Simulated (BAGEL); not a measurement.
# singlet GaHSCl+: levels of theory compared

Wanted: a comparison of 6 runs (HF/STO-3G, HF/cc-pVDZ, HF/6-31G*, B3LYP/cc-pVDZ, PBE0/cc-pVDZ, RI-MP2/cc-pVDZ) of singlet GaHSCl+. 

The calculation is run with BAGEL 1.2.2.

2 further runs of the same task are left out: 2 that didn't finish.

### 1 Starting point

The species is GaHSCl+ (4 atoms), meant as a singlet with charge +1. As SMILES of the parent species, `[SH][Ga][Cl]`. The shape is that of a PBE0-D4/def2-TZVP optimisation. That shape belongs to the parent species and isn't relaxed for this state.

Bond lengths: S1–Ga2 2.233 Å, Ga2–Cl3 2.170 Å, S1–H4 1.346 Å. Angles: S1–Ga2–Cl3 116.7°, Ga2–S1–H4 90.9°.

### 2 A single-point energy at HF/STO-3G (density fitting with qzvpp-jkfit) (run 1)

Contents of input.json:

```json
{ "bagel" : [

{
  "title" : "molecule",
  "basis" : "sto-3g",
  "df_basis" : "qzvpp-jkfit",
  "angstrom" : "true",
  "geometry" : [
    { "atom" : "S", "xyz" : [      -1.045400,       0.685400,      -0.952900 ] },
    { "atom" : "Ga", "xyz" : [       0.031200,      -1.171000,      -0.334800 ] },
    { "atom" : "Cl", "xyz" : [       1.459900,      -0.975000,       1.287000 ] },
    { "atom" : "H", "xyz" : [      -0.390100,       1.400400,      -0.019500 ] }
  ]
},

{
  "title" : "hf",
  "charge" : 1
},

{
  "title" : "print",
  "file" : "orbitals.molden",
  "orbitals" : "true"
}

]}
```

Started as:

```console
$ BAGEL_NUM_THREADS=1 BAGEL input.json > input.out
```

Output:

```text
* using 1 threads per process

  ===============================================================
  ===============================================================

  *** Geometry ***

  { "atom" : "S", "xyz" : [     -1.975520,      1.295218,     -1.800720 ] },
  { "atom" : "Ga", "xyz" : [      0.058959,     -2.212869,     -0.632680 ] },
  { "atom" : "Cl", "xyz" : [      2.758811,     -1.842483,      2.432078 ] },
  { "atom" : "H", "xyz" : [     -0.737182,      2.646372,     -0.036850 ] },

  Number of auxiliary basis functions:      540

  Since a DF basis is specified, we compute 2- and 3-index integrals:
    o Being stored without compression. Storage requirement is 0.006 GB

  Number of basis functions:       37
  Number of electrons      :       65

    * METHOD: MOLECULE                             0.20

  *** RHF ***

  === Nuclear Repulsion ===
   299.7119789370

      * DIIS with orbital gradients will be used.

  === RHF iteration (sto-3g) ===
      0      -2748.71671028          0.02542227           0.04
      1      -2748.88008800          0.01816182           0.04
      2      -2749.04277430          0.00205083           0.04
[... 22 lines of this table left out ...]
     25      -2749.04663761          0.00000001           0.04
    * SCF iteration converged.

    * Permanent dipole moment:
           (    0.725490,     0.595969,     0.972966) a.u.

    * METHOD: HF                                   1.15

    * METHOD: PRINT                                0.00

  ===============================================================
```

Run time: 1.6 s. Hardware: 1 thread of Arm Neoverse V2, shared host; peak memory 0.08 GiB.

### 3 The energy at HF/cc-pVDZ (density fitting with qzvpp-jkfit) (run 2)

Contents of input.json:

```json
{ "bagel": [

{
  "title": "molecule",
  "basis": "cc-pvdz.json",
  "df_basis": "qzvpp-jkfit",
  "angstrom": true,
  "geometry": [
    { "atom": "S", "xyz": [   -1.045400,    0.685400,   -0.952900 ] },
    { "atom": "Ga", "xyz": [    0.031200,   -1.171000,   -0.334800 ] },
    { "atom": "Cl", "xyz": [    1.459900,   -0.975000,    1.287000 ] },
    { "atom": "H", "xyz": [   -0.390100,    1.400400,   -0.019500 ] }
  ]
},
{ "title": "hf", "charge": 1 },
{ "title": "print", "file": "orbitals.molden", "orbitals": true }

]}
```

The basis set cc-pVDZ is read from a file made from the Basis Set Exchange's data (not shown).

Started as:

```console
$ BAGEL_NUM_THREADS=1 BAGEL input.json > input.out
```

Output:

```text
* using 1 threads per process

  ===============================================================
  ===============================================================

  *** Geometry ***

  { "atom" : "S", "xyz" : [     -1.975520,      1.295218,     -1.800720 ] },
  { "atom" : "Ga", "xyz" : [      0.058959,     -2.212869,     -0.632680 ] },
  { "atom" : "Cl", "xyz" : [      2.758811,     -1.842483,      2.432078 ] },
  { "atom" : "H", "xyz" : [     -0.737182,      2.646372,     -0.036850 ] },

  Number of auxiliary basis functions:      540

  Since a DF basis is specified, we compute 2- and 3-index integrals:
    o Being stored without compression. Storage requirement is 0.020 GB

  Number of basis functions:       68
  Number of electrons      :       65

    * METHOD: MOLECULE                             0.25

  *** RHF ***

  === Nuclear Repulsion ===
   299.7119789370

      * DIIS with orbital gradients will be used.

  === RHF iteration (cc-pvdz.json) ===
      0      -2780.51984486          0.00938560           0.07
      1      -2780.58376648          0.00484809           0.07
      2      -2780.59886445          0.00100403           0.07
[... 11 lines of this table left out ...]
     14      -2780.60001548          0.00000000           0.07
    * SCF iteration converged.

    * Permanent dipole moment:
           (    0.517268,     0.892465,     0.834553) a.u.

    * METHOD: HF                                   1.23

    * METHOD: PRINT                                0.01

  ===============================================================
```

Run time: 1.8 s. Hardware: 1 thread of Arm Neoverse V2, shared host; peak memory 0.11 GiB.

### 4 A single-point energy at HF/6-31G(d) (density fitting with qzvpp-jkfit, spherical functions) (run 3)

Contents of job.json:

```json
{ "bagel" : [

{
  "title" : "molecule",
  "basis" : "6-31gs.json",
  "df_basis" : "qzvpp-jkfit",
  "angstrom" : true,
  "geometry" : [
    { "atom" : "S", "xyz" : [   -1.045400,    0.685400,   -0.952900 ] },
    { "atom" : "Ga", "xyz" : [    0.031200,   -1.171000,   -0.334800 ] },
    { "atom" : "Cl", "xyz" : [    1.459900,   -0.975000,    1.287000 ] },
    { "atom" : "H", "xyz" : [   -0.390100,    1.400400,   -0.019500 ] }
  ]
},
{ "title" : "hf", "charge" : 1 },
{ "title" : "print", "file" : "orbitals.molden", "orbitals" : true }

]}
```

The basis set 6-31G* is read from a file made from the Basis Set Exchange's data (not shown).

Started as:

```console
$ BAGEL_NUM_THREADS=1 BAGEL job.json > job.out
```

Output:

```text
* using 1 threads per process

  ===============================================================
  ===============================================================

  *** Geometry ***

  { "atom" : "S", "xyz" : [     -1.975520,      1.295218,     -1.800720 ] },
  { "atom" : "Ga", "xyz" : [      0.058959,     -2.212869,     -0.632680 ] },
  { "atom" : "Cl", "xyz" : [      2.758811,     -1.842483,      2.432078 ] },
  { "atom" : "H", "xyz" : [     -0.737182,      2.646372,     -0.036850 ] },

  Number of auxiliary basis functions:      540

  Since a DF basis is specified, we compute 2- and 3-index integrals:
    o Being stored without compression. Storage requirement is 0.021 GB

  Number of basis functions:       70
  Number of electrons      :       65

    * METHOD: MOLECULE                             0.27

  *** RHF ***

  === Nuclear Repulsion ===
   299.7119789370

      * DIIS with orbital gradients will be used.

  === RHF iteration (6-31gs.json) ===
      0      -2780.18349127          0.01296040           0.07
      1      -2780.27015365          0.00826969           0.07
      2      -2780.29702335          0.00123605           0.07
[... 11 lines of this table left out ...]
     14      -2780.29826413          0.00000001           0.07
    * SCF iteration converged.

    * Permanent dipole moment:
           (    0.499634,     0.900236,     0.817605) a.u.

    * METHOD: HF                                   1.45

    * METHOD: PRINT                                0.01

  ===============================================================
```

It took 2 s on 1 thread of Arm Neoverse V2, shared host; peak memory 0.12 GiB.

Runs 4 to 5 aren't shown in full; the table further down has their settings and results.

### 5 The energy at RI-MP2/cc-pVDZ (density fitting with qzvpp-jkfit) (run 6)

Contents of job.json:

```json
{ "bagel" : [

{
  "title" : "molecule",
  "basis" : "cc-pvdz.json",
  "df_basis" : "qzvpp-jkfit",
  "angstrom" : "true",
  "geometry" : [
    { "atom" : "S", "xyz" : [      -1.045400,       0.685400,      -0.952900 ] },
    { "atom" : "Ga", "xyz" : [       0.031200,      -1.171000,      -0.334800 ] },
    { "atom" : "Cl", "xyz" : [       1.459900,      -0.975000,       1.287000 ] },
    { "atom" : "H", "xyz" : [      -0.390100,       1.400400,      -0.019500 ] }
  ]
},

{
  "title" : "hf",
  "charge" : 1
},

{
  "title" : "mp2",
  "charge" : 1,
  "ncore" : 19
}

]}
```

The basis set cc-pVDZ is read from a file made from the Basis Set Exchange's data (not shown).

Started as:

```console
$ BAGEL_NUM_THREADS=1 BAGEL job.json > job.out
```

Output:

```text
* using 1 threads per process

  ===============================================================
  ===============================================================

  *** Geometry ***

  { "atom" : "S", "xyz" : [     -1.975520,      1.295218,     -1.800720 ] },
  { "atom" : "Ga", "xyz" : [      0.058959,     -2.212869,     -0.632680 ] },
  { "atom" : "Cl", "xyz" : [      2.758811,     -1.842483,      2.432078 ] },
  { "atom" : "H", "xyz" : [     -0.737182,      2.646372,     -0.036850 ] },

[... 23 lines left out ...]
    * SCF iteration converged.
[... 1 line left out ...]
    * Permanent dipole moment:
[... 2 lines left out ...]
    * METHOD: HF                                   1.23

  *** RHF ***

  === Nuclear Repulsion ===
   299.7119789370

      * DIIS with orbital gradients will be used.

  === RHF iteration (cc-pvdz.json) ===
      0      -2780.60001548          0.00000000           0.07
    * SCF iteration converged.

    * Permanent dipole moment:
           (    0.517268,     0.892464,     0.834553) a.u.

  === DF-MP2 calculation ===

    * freezing 19 orbitals
    * 3-index integral transformation done
    * assembly done

      MP2 correlation energy:   -0.3285619477      0.02

      MP2 total energy:       -2780.9285774298

    * METHOD: MP2                                  0.16

  ===============================================================
```

Wall time 1.9 s (1 thread of Arm Neoverse V2, shared host); peak memory 0.11 GiB.

### 6 The series

```csv
run,level,frozen core orbitals,energy (Eh),HOMO energy (eV),LUMO energy (eV),HOMO–LUMO gap (eV),wall time
1,HF/STO-3G (density fitting with qzvpp-jkfit),–,-2749.046638,-14.69,-5.62,9.07,1.6 s
2,HF/cc-pVDZ (density fitting with qzvpp-jkfit),–,-2780.600015,-16.41,-7.79,8.62,1.8 s
3,"HF/6-31G* (density fitting with qzvpp-jkfit, spherical functions)",–,-2780.298264,-16.43,-7.84,8.59,2 s
4,B3LYP/cc-pVDZ (density fitting with qzvpp-jkfit),–,-2783.642171,-13.48,-11.09,2.39,4.5 s
5,PBE0/cc-pVDZ (density fitting with qzvpp-jkfit),–,-2783.018692,-13.73,-10.85,2.88,5.1 s
6,RI-MP2/cc-pVDZ (density fitting with qzvpp-jkfit),19,-2780.928577,–,–,–,1.9 s
```

### 7 Results

```
                                           quantity           value
                                run 6: total energy  -2780.92858 Eh
run 6: correlation energy (19 core orbitals frozen)      -328.6 mEh
```

What this shows: Over runs 1, 2, 3, 4, 5 the HOMO–LUMO gap runs from 2.39 eV (B3LYP/cc-pVDZ) to 9.07 eV (HF/STO-3G). The two ends differ in method and basis. Totals of different functionals can't be ranked against each other. In run 1 the basis is minimal, so the values are rough. All runs together took 17 s, the longest 5.1 s.
